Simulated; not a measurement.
**RaSi3 (AuCu3 type): the equilibrium volume**

At what volume is RaSi3 (AuCu3 type) free of pressure? The cell was built by placing the elements on the sites of a structure type; the runs don't test whether it is the stable form.

Method: DFT PBE, scalar-relativistic, plane waves, PAW.

## Step 1: The structure to begin with

The structure is cubic, space group Pm-3m (No. 221). The conventional cell has a = 4.830 Å, b = 4.830 Å, c = 4.830 Å, α = 90.00°, β = 90.00°, γ = 90.00°. Around Ra (site symmetry m-3m) lie 12 Si at 3.42 Å. Si (site symmetry 4/mmm) has 4 Ra at 3.42 Å and 8 Si at 3.42 Å as nearest neighbours.

As a file:

```cif
data_structure
_symmetry_space_group_name_H-M 'P 1'
_symmetry_Int_Tables_number 1
_cell_length_a 4.8303
_cell_length_b 4.8303
_cell_length_c 4.8303
_cell_angle_alpha 90.000
_cell_angle_beta 90.000
_cell_angle_gamma 90.000
_cell_volume 112.70
loop_
_atom_site_label
_atom_site_type_symbol
_atom_site_fract_x
_atom_site_fract_y
_atom_site_fract_z
_atom_site_occupancy
Ra1 Ra 0.00000 0.00000 0.00000 1
Si1 Si 0.00000 0.50000 0.50000 1
Si2 Si 0.50000 0.50000 0.00000 1
Si3 Si 0.50000 0.00000 0.50000 1
```

## Step 2: At the starting volume

File input.yaml:

```yaml
crystal:
  lattice:
    - [4.8303059388, 0.0, 0.0]
    - [0.0, 4.8303059388, 0.0]
    - [0.0, 0.0, 4.8303059388]
  atoms:
    - { symbol: Ra, position: [0.0, 0.0, 0.0] }
    - { symbol: Si, position: [0.0, 0.5, 0.5] }
    - { symbol: Si, position: [0.5, 0.5, 0.0] }
    - { symbol: Si, position: [0.5, 0.0, 0.5] }
basis:
  ecutwfc: 600
  ecutrho_ratio: 5
kpoints:
  mp_grid: { grid: [8, 8, 8] }
hamiltonian:
  xc: pbe
scf:
  occupations: { method: gaussian, width: 0.05 }
output:
  forces: true
  stress: true
  eigenvalues: true
```

The log of the run (excerpt; [...] marks lines left out):

```text
Warning: RAYON_NUM_THREADS=2 ignored (pool sized by the plan → 2); use --threads N
[...]
Pseudopotentials: kind: paw
Pseudopotential: Ra, paw, valence charge 20, recommended cutoff 540 eV (normal), Ra.paw
Pseudopotential: Si, paw, valence charge 4, recommended cutoff 420 eV (normal), Si.paw
Functional definition: PBE
[...]
Crystal: 4 atoms, lattice volume = 112.700 Å³
Basis set: ecut = 600 eV, 3791 PW (Γ), exchange–correlation on 90×90×90 points (8 copies of the dense FFT grid, shifted against one another)
Bands: 20, of which v1, the nominal top of the filled ones, is band 16 counted from 1 (15 counted from 0)
Symmetry: 48 space group operations
Space group: Pm-3m (ITA 221), of the structure as read, at distance tolerance 4.8e-5 Å
k-points: 35 of 512
[...]
SCF iter   1: F=—  HF=-17263.869286 eV  |F-HF|=—  |Δ(HF+E_count)|=         —  Δρ=2.48e-2  dr2=2.30e0  ethr=3.10e-3  ⟨swp⟩=7.5  Hψ=4030  notcnv=0
[...]
SCF iter   7: F=-17263.024498 eV  HF=-17263.024498 eV  |F-HF|=3.89e-9  |Δ(HF+E_count)|=   5.36e-7  Δρ=6.65e-6  dr2=3.04e-8  ethr=3.13e-10  ⟨swp⟩=7.8  Hψ=4083  notcnv=0
[...]
SCF converged after 7 iterations
Free energy (F): -17263.024498 eV
[...]
E sigma→0 (E₀):  -17263.023743 eV
Entropy (-TS):   -0.001509 eV (-0.377 meV/atom)
Fermi energy:    7.424823 eV
[...]
--- Forces (eV/Å), atoms counted from 1 ---
  atom   1  Ra    -0.00000000     0.00000000    -0.00000000
  atom   2  Si     0.00000000     0.00000000     0.00000000
  atom   3  Si    -0.00000000     0.00000000     0.00000000
  atom   4  Si    -0.00000000     0.00000000     0.00000000
[...]
--- Stress (GPa, compression-positive) ---
       -4.611406      -0.000000       0.000000
        0.000000      -4.611406       0.000000
       -0.000000       0.000000      -4.611406
  P = ⅓ Tr σ = -4.6114 GPa (-46.114 kbar)
--- Band table (eV; the first three rows and the last of 35) ---
  k-point 0: bands = ["-55.1267", "-55.1267", "-55.1256", "-55.1256", "-55.1256", "-21.1971", "-3.1921", "-3.1921", "-3.1921", "-1.4828", "2.1592", "2.1592", "5.9995", "5.9995", "5.9995", "8.5933", "8.5933", "8.5933", "10.4628", "10.4885"]
[...]
```

It took 4.2 s on 2 threads of an Arm CPU, shared host; peak memory 0.61 GiB.

This gives: volume 28.175 Å³/atom, pressure -4.61 GPa, no gap.

## Step 3: Stepping to 27.309 Å³/atom

input.yaml: that of step 2 with these lines changed.

```diff
@@ -2,5 +2,5 @@
   lattice:
-    - [4.8303059388, 0.0, 0.0]
-    - [0.0, 4.8303059388, 0.0]
-    - [0.0, 0.0, 4.8303059388]
+    - [4.7802909628, 0.0, 0.0]
+    - [0.0, 4.7802909628, 0.0]
+    - [0.0, 0.0, 4.7802909628]
   atoms:
```

The log of the run (excerpt; [...] marks lines left out):

```text
Warning: RAYON_NUM_THREADS=2 ignored (pool sized by the plan → 2); use --threads N
[...]
Pseudopotentials: kind: paw
Pseudopotential: Ra, paw, valence charge 20, recommended cutoff 540 eV (normal), Ra.paw
Pseudopotential: Si, paw, valence charge 4, recommended cutoff 420 eV (normal), Si.paw
Functional definition: PBE
[...]
Crystal: 4 atoms, lattice volume = 109.235 Å³
Basis set: ecut = 600 eV, 3743 PW (Γ), exchange–correlation on 90×90×90 points (8 copies of the dense FFT grid, shifted against one another)
Bands: 20, of which v1, the nominal top of the filled ones, is band 16 counted from 1 (15 counted from 0)
Symmetry: 48 space group operations
Space group: Pm-3m (ITA 221), of the structure as read, at distance tolerance 4.8e-5 Å
k-points: 35 of 512
[...]
SCF iter   1: F=—  HF=-17263.971008 eV  |F-HF|=—  |Δ(HF+E_count)|=         —  Δρ=2.54e-2  dr2=2.33e0  ethr=3.10e-3  ⟨swp⟩=7.5  Hψ=4006  notcnv=0
[...]
SCF converged after 7 iterations
Free energy (F): -17263.115430 eV
[...]
E sigma→0 (E₀):  -17263.114775 eV
Entropy (-TS):   -0.001309 eV (-0.327 meV/atom)
Fermi energy:    7.755982 eV
[...]
--- Forces (eV/Å), atoms counted from 1 ---
  atom   1  Ra    -0.00000000     0.00000000    -0.00000000
  atom   2  Si     0.00000000     0.00000000    -0.00000000
  atom   3  Si    -0.00000000     0.00000000    -0.00000000
  atom   4  Si    -0.00000000    -0.00000000    -0.00000000
[...]
--- Stress (GPa, compression-positive) ---
       -3.771268       0.000000       0.000000
        0.000000      -3.771268       0.000000
        0.000000       0.000000      -3.771268
  P = ⅓ Tr σ = -3.7713 GPa (-37.713 kbar)
--- Band table (eV; the first three rows and the last of 35) ---
  k-point 0: bands = ["-54.6995", "-54.6995", "-54.6984", "-54.6984", "-54.6984", "-20.7905", "-2.8205", "-2.8205", "-2.8205", "-1.2679", "2.5199", "2.5199", "6.3164", "6.3164", "6.3164", "8.9526", "8.9526", "8.9526", "10.8128", "10.8776"]
[...]
```

Run time: 3.8 s. Hardware: 2 threads of an Arm CPU, shared host; peak memory 0.61 GiB.

In short: volume 27.309 Å³/atom, pressure -3.77 GPa, a metal on this mesh.

## Step 4: Volume 25.943 Å³/atom

input.yaml: that of step 3 with these lines changed.

```diff
@@ -2,5 +2,5 @@
   lattice:
-    - [4.7802909628, 0.0, 0.0]
-    - [0.0, 4.7802909628, 0.0]
-    - [0.0, 0.0, 4.7802909628]
+    - [4.6992534268, 0.0, 0.0]
+    - [0.0, 4.6992534268, 0.0]
+    - [0.0, 0.0, 4.6992534268]
   atoms:
```

The log of the run (excerpt; [...] marks lines left out):

```text
Warning: RAYON_NUM_THREADS=2 ignored (pool sized by the plan → 2); use --threads N
[...]
Pseudopotentials: kind: paw
Pseudopotential: Ra, paw, valence charge 20, recommended cutoff 540 eV (normal), Ra.paw
Pseudopotential: Si, paw, valence charge 4, recommended cutoff 420 eV (normal), Si.paw
Functional definition: PBE
[...]
Crystal: 4 atoms, lattice volume = 103.774 Å³
Basis set: ecut = 600 eV, 3431 PW (Γ), exchange–correlation on 90×90×90 points (8 copies of the dense FFT grid, shifted against one another)
Bands: 20, of which v1, the nominal top of the filled ones, is band 16 counted from 1 (15 counted from 0)
Symmetry: 48 space group operations
Space group: Pm-3m (ITA 221), of the structure as read, at distance tolerance 4.7e-5 Å
k-points: 35 of 512
[...]
SCF iter   1: F=—  HF=-17264.086172 eV  |F-HF|=—  |Δ(HF+E_count)|=         —  Δρ=2.64e-2  dr2=2.39e0  ethr=3.10e-3  ⟨swp⟩=7.5  Hψ=4012  notcnv=0
[...]
SCF converged after 7 iterations
Free energy (F): -17263.216462 eV
[...]
E sigma→0 (E₀):  -17263.215904 eV
Entropy (-TS):   -0.001116 eV (-0.279 meV/atom)
Fermi energy:    8.318463 eV
[...]
--- Forces (eV/Å), atoms counted from 1 ---
  atom   1  Ra    -0.00000000     0.00000000     0.00000000
  atom   2  Si     0.00000000     0.00000000    -0.00000000
  atom   3  Si    -0.00000000     0.00000000    -0.00000000
  atom   4  Si     0.00000000    -0.00000000    -0.00000000
[...]
--- Stress (GPa, compression-positive) ---
       -2.072420      -0.000000       0.000000
       -0.000000      -2.072420       0.000000
        0.000000       0.000000      -2.072420
  P = ⅓ Tr σ = -2.0724 GPa (-20.724 kbar)
--- Band table (eV; the first three rows and the last of 35) ---
  k-point 0: bands = ["-53.9815", "-53.9815", "-53.9805", "-53.9805", "-53.9805", "-20.1099", "-2.2013", "-2.2013", "-2.2013", "-0.8980", "3.1299", "3.1299", "6.8636", "6.8636", "6.8636", "9.5634", "9.5634", "9.5634", "11.4042", "11.5466"]
[...]
```

It took 5.1 s on 2 threads of an Arm CPU, shared host; peak memory 0.59 GiB.

Result: volume 25.943 Å³/atom, pressure -2.07 GPa, metallic.

## Step 5: Volume 24.682 Å³/atom

input.yaml: that of step 4 with these lines changed.

```diff
@@ -2,5 +2,5 @@
   lattice:
-    - [4.6992534268, 0.0, 0.0]
-    - [0.0, 4.6992534268, 0.0]
-    - [0.0, 0.0, 4.6992534268]
+    - [4.6218223696, 0.0, 0.0]
+    - [0.0, 4.6218223696, 0.0]
+    - [0.0, 0.0, 4.6218223696]
   atoms:
```

The log of the run (excerpt; [...] marks lines left out):

```text
Warning: RAYON_NUM_THREADS=2 ignored (pool sized by the plan → 2); use --threads N
[...]
Pseudopotentials: kind: paw
Pseudopotential: Ra, paw, valence charge 20, recommended cutoff 540 eV (normal), Ra.paw
Pseudopotential: Si, paw, valence charge 4, recommended cutoff 420 eV (normal), Si.paw
Functional definition: PBE
[...]
Crystal: 4 atoms, lattice volume = 98.728 Å³
Basis set: ecut = 600 eV, 3287 PW (Γ), exchange–correlation on 90×90×90 points (8 copies of the dense FFT grid, shifted against one another)
Bands: 20, of which v1, the nominal top of the filled ones, is band 16 counted from 1 (15 counted from 0)
Symmetry: 48 space group operations
Space group: Pm-3m (ITA 221), of the structure as read, at distance tolerance 4.6e-5 Å
k-points: 35 of 512
[...]
SCF iter   1: F=—  HF=-17264.129295 eV  |F-HF|=—  |Δ(HF+E_count)|=         —  Δρ=2.74e-2  dr2=2.43e0  ethr=3.10e-3  ⟨swp⟩=7.4  Hψ=4018  notcnv=0
[...]
SCF converged after 7 iterations
Free energy (F): -17263.250400 eV
[...]
E sigma→0 (E₀):  -17263.249964 eV
Entropy (-TS):   -0.000871 eV (-0.218 meV/atom)
Fermi energy:    8.887428 eV
[...]
--- Forces (eV/Å), atoms counted from 1 ---
  atom   1  Ra    -0.00000000    -0.00000000    -0.00000000
  atom   2  Si    -0.00000000     0.00000000     0.00000000
  atom   3  Si    -0.00000000     0.00000000     0.00000000
  atom   4  Si    -0.00000000     0.00000000     0.00000000
[...]
--- Stress (GPa, compression-positive) ---
        0.011371       0.000000       0.000000
        0.000000       0.011371       0.000000
        0.000000       0.000000       0.011371
  P = ⅓ Tr σ = 0.0114 GPa (0.114 kbar)
--- Band table (eV; the first three rows and the last of 35) ---
  k-point 0: bands = ["-53.2622", "-53.2622", "-53.2613", "-53.2613", "-53.2613", "-19.4324", "-1.5883", "-1.5883", "-1.5883", "-0.5173", "3.7434", "3.7434", "7.4284", "7.4284", "7.4284", "10.1819", "10.1819", "10.1819", "12.0004", "12.2347"]
[...]
```

It took 3.8 s on 2 threads of an Arm CPU, shared host; peak memory 0.58 GiB.

Result: volume 24.682 Å³/atom, pressure 0.01 GPa, no gap.

## Step 6: The way to zero pressure

```csv
step,level,mesh,relaxed,volume (Å³/atom),pressure (GPa)
2,PBE,8×8×8,nothing,28.175,-4.61
3,PBE,8×8×8,nothing,27.309,-3.77
4,PBE,8×8×8,nothing,25.943,-2.07
5,PBE,8×8×8,nothing,24.682,0.01
```

How the cell compares, before and after:

| cell as typed | before | after | change |
| --- | --- | --- | --- |
| a (Å) | 4.830 | 4.622 | -4.3 % |
| b (Å) | 4.830 | 4.622 | -4.3 % |
| c (Å) | 4.830 | 4.622 | -4.3 % |
| volume (Å³/atom) | 28.175 | 24.682 | -12.4 % |
| shortest distance (Å) | 3.416 | 3.268 | -4.3 % |
| space group | Pm-3m | Pm-3m | same |

## Step 7: Results

| quantity | value |
| --- | --- |
| volume | 24.682 Å³/atom |
| pressure | 0.01 GPa |
| conventional cell | a = 4.622 Å, b = 4.622 Å, c = 4.622 Å, α = 90.00°, β = 90.00°, γ = 90.00° |
| gap on the mesh | none (metal) |

In words: Over the 4 runs shown the cell moved from 28.18 to 24.68 Å³/atom, a change of -12.4 %, where the pressure is zero within 0.01 GPa. Spin–orbit coupling is left out, though the cell holds Ra; in elements this heavy it can shift levels and gaps by tenths of an eV.
